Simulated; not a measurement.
# FePt3: the cost of one run

Method: DFT PBEsol, scalar-relativistic, plane waves, PAW.

1 further run of the same task is left out (it didn't finish).

**1. The starting structure**

The structure is cubic, space group Pm-3m (No. 221). Conventional cell: a = 3.864 Å, b = 3.864 Å, c = 3.864 Å, α = 90.00°, β = 90.00°, γ = 90.00°. Fe (site symmetry m-3m) has 12 Pt at 2.73 Å as nearest neighbours. Pt (site symmetry 4/mmm) is surrounded by 4 Fe at 2.73 Å and 8 Pt at 2.73 Å.

As a file:

```cif
data_structure
_symmetry_space_group_name_H-M 'P 1'
_symmetry_Int_Tables_number 1
_cell_length_a 3.8640
_cell_length_b 3.8640
_cell_length_c 3.8640
_cell_angle_alpha 90.000
_cell_angle_beta 90.000
_cell_angle_gamma 90.000
_cell_volume 57.69
loop_
_atom_site_label
_atom_site_type_symbol
_atom_site_fract_x
_atom_site_fract_y
_atom_site_fract_z
_atom_site_occupancy
Fe1 Fe 0.00000 0.00000 0.00000 1
Pt1 Pt 0.00000 0.50000 0.50000 1
Pt2 Pt 0.50000 0.00000 0.50000 1
Pt3 Pt 0.50000 0.50000 0.00000 1
```

The structure comes from the Crystallography Open Database.

**2. A distortion that keeps the symmetry**

Against the listed cell: strain xx, yy, zz, yz, xz, xy = +0.5, +0.5, +0.5, +0.0, +0.0, +0.0 %.

Input file input.yaml:

```yaml
crystal:
  lattice:
    - [3.8825472, 0.0, 0.0]
    - [0.0, 3.8825472, 0.0]
    - [0.0, 0.0, 3.8825472]
  atoms:
    - { symbol: Fe, position: [0.0, 0.0, 0.0], spin: 3.59 }
    - { symbol: Pt, position: [0.0, 0.5, 0.5], spin: 0.41 }
    - { symbol: Pt, position: [0.5, 0.0, 0.5], spin: 0.41 }
    - { symbol: Pt, position: [0.5, 0.5, 0.0], spin: 0.41 }
basis:
  ecutwfc: 420
kpoints:
  mp_grid: { grid: [12, 12, 12] }
hamiltonian:
  xc: pbesol
scf:
  occupations: { method: gaussian, width: 0.1 }
output:
  forces: true
  stress: true
  eigenvalues: true
  populations: true
magnetization:
  spin_polarized: true
```

On the command line:

```
$ dft run input.yaml --threads 1 --pin off --max-ram 2560MiB --backend cpu --events-out ev --progress --plain --runs-dir out
```

Q: Estimate wall time and peak memory on 1 thread of Intel Xeon 6975P-C (Granite Rapids), shared host.

About 20 s, with a peak of 0.64 GiB.
